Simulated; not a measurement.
# KNi2S2 (I4/mmm): energies of magnetic orders

Program: an electronic-structure code. Level of theory: DFT LDA, scalar-relativistic, plane waves, PAW. These are calculated values, not measurements.

## Step 1: The structure to begin with

It takes space group I4/mmm (No. 139, tetragonal). Conventional cell: a = 3.692 Å, b = 3.692 Å, c = 11.999 Å, α = 90.00°, β = 90.00°, γ = 90.00°. K (site symmetry 4/mmm) has 8 S at 3.17 Å and 8 Ni at 3.52 Å as nearest neighbours. Ni (site symmetry -4m2) has 4 S at 2.20 Å as nearest neighbours. S (site symmetry 4mm) has 4 Ni at 2.20 Å and 4 K at 3.17 Å as nearest neighbours.

Coordinates:

```cif
data_structure
_symmetry_space_group_name_H-M 'I4/mmm'
_symmetry_Int_Tables_number 139
_cell_length_a 3.6922
_cell_length_b 3.6922
_cell_length_c 11.9992
_cell_angle_alpha 90.000
_cell_angle_beta 90.000
_cell_angle_gamma 90.000
_cell_volume 163.58
loop_
_atom_site_label
_atom_site_type_symbol
_atom_site_symmetry_multiplicity
_atom_site_Wyckoff_symbol
_atom_site_fract_x
_atom_site_fract_y
_atom_site_fract_z
_atom_site_occupancy
K1 K 2 a 0.00000 0.00000 0.00000 1
Ni1 Ni 4 d 0.00000 0.50000 0.25000 1
S1 S 4 e 0.00000 0.00000 0.34994 1
```

An earlier run at LDA left this cell at 16.358 Å³/atom and 0.00 GPa (16×16×16 mesh).

## Step 2: Antiferromagnetic, in the primitive chemical cell

input.yaml

```yaml
crystal:
  lattice:
    - [-1.8461114718, 1.8461114718, 5.9995855804]
    - [1.8461114718, -1.8461114718, 5.9995855804]
    - [1.8461114718, 1.8461114718, -5.9995855804]
  atoms:
    - { symbol: K, position: [0.0, 0.0, 0.0] }
    - { symbol: Ni, position: [0.75, 0.25, 0.5], spin: 0.8 }
    - { symbol: Ni, position: [0.25, 0.75, 0.5], spin: -0.8 }
    - { symbol: S, position: [0.3499363378, 0.3499363378, 0.0] }
    - { symbol: S, position: [0.6500636622, 0.6500636622, 0.0] }
basis:
  ecutwfc: 420
  ecutrho_ratio: 4
kpoints:
  mp_grid: { grid: [16, 16, 16] }
hamiltonian:
  xc: lda
scf:
  occupations: { method: gaussian, width: 0.05 }
  lower_state_search: "off"
output:
  forces: true
  stress: true
  eigenvalues: true
  populations: true
magnetization:
  spin_polarized: true
```

Launch:

```console
$ dft run input.yaml --threads 4 --pin off --max-ram 10240MiB --backend cpu --events-out ev --progress --plain --runs-dir out
```

**Question.** How long does this run take on 4 threads of Arm Neoverse V2, shared host, and how much memory does it need?

About 94 s, with a peak of 1.5 GiB.
